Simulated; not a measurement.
# BeSnP2: a single-point run

Aim: a sound single-point run of BeSnP2. The structure is shown as the input types it. The cell is built on a prototype (ordering on wurtzite) and needn't be the phase found in nature.

Computed with an electronic-structure code (density functional or hybrid calculation with the settings of its input, plane waves (as first typed), unless a step's input says otherwise).

2 further runs of the same task are left out: 1 for a known fault of the program, 1 that didn't finish.

## (1) The structure to begin with

It takes space group P3m1 (No. 156, trigonal). The conventional cell has a = 3.818 Å, b = 3.818 Å, c = 6.366 Å, α = 90.00°, β = 90.00°, γ = 120.00°. Be (site symmetry 3m) has 4 P at 2.25 to 2.27 Å as nearest neighbours. Sn (site symmetry 3m) has 4 P at 2.46 to 2.51 Å as nearest neighbours. P (site symmetry 3m) is surrounded by 1 Be at 2.27 Å and 3 Sn at 2.51 Å. Around P (site symmetry 3m) lie 3 Be at 2.25 Å and 1 Sn at 2.46 Å.

Structure file:

```xyz
4
Lattice="3.8179 0.0000 0.0000 -1.9089 3.3064 0.0000 0.0000 0.0000 6.3664" Properties=species:S:1:pos:R:3 pbc="T T T"
Be    0.0000    2.2042   -0.1376
Sn    1.9089    1.1021    3.3413
P     0.0000    2.2042    2.1347
P     1.9089    1.1021    5.8029
```

## (2) Running it

Contents of input.yaml:

```yaml
crystal:
  lattice:
    - [3.8178642049, 0.0, 0.0]
    - [-1.9089321025, 3.3063673896, 0.0]
    - [0.0, 0.0, 6.3664146331]
  atoms:
    - { symbol: Be, position: [0.3333333333, 0.6666666667, -0.0216146057] }
    - { symbol: Sn, position: [0.6666666667, 0.3333333333, 0.5248335831] }
    - { symbol: P, position: [0.3333333333, 0.6666666667, 0.3352987863] }
    - { symbol: P, position: [0.6666666667, 0.3333333333, 0.9114822364] }
kpoints:
  mp_grid: { grid: [6, 6, 4] }
hamiltonian:
  xc: r2scan
scf:
  occupations: { method: fixed }
  n_extra_bands: 5
  max_iter: 96
output:
  forces: true
  stress: true
  eigenvalues: true
basis:
  ecutwfc: 80
```

The run is started by

```console
$ dft run input.yaml --threads 4 --pin off --max-ram 3686MiB --backend cpu --events-out ev --progress --plain --runs-dir out
```

What happens when this is run?

This run ends as converged, with warnings (band overlap at count, cutoff below recommended, metallic iterate). It gives a pressure of -41 GPa and a largest force of 8.2 eV/Å, which is large.

In the input, basis.ecutwfc is 80. The basis cutoff is far too low: the plane waves can't represent the orbitals near the cores. The potentials' recommended cutoff is 500 eV.

Run again and compare: delete basis.ecutwfc (the default then holds).

Of two timed runs behind this (inputs of 4 atoms), the shorter needed 1.5 s of wall time and the longer 5.2 s, on 4 threads of Arm Neoverse N1. Among them: r2SCAN single point, 5.2 s. The hosts were shared, so the times are rough. The program was a development build.
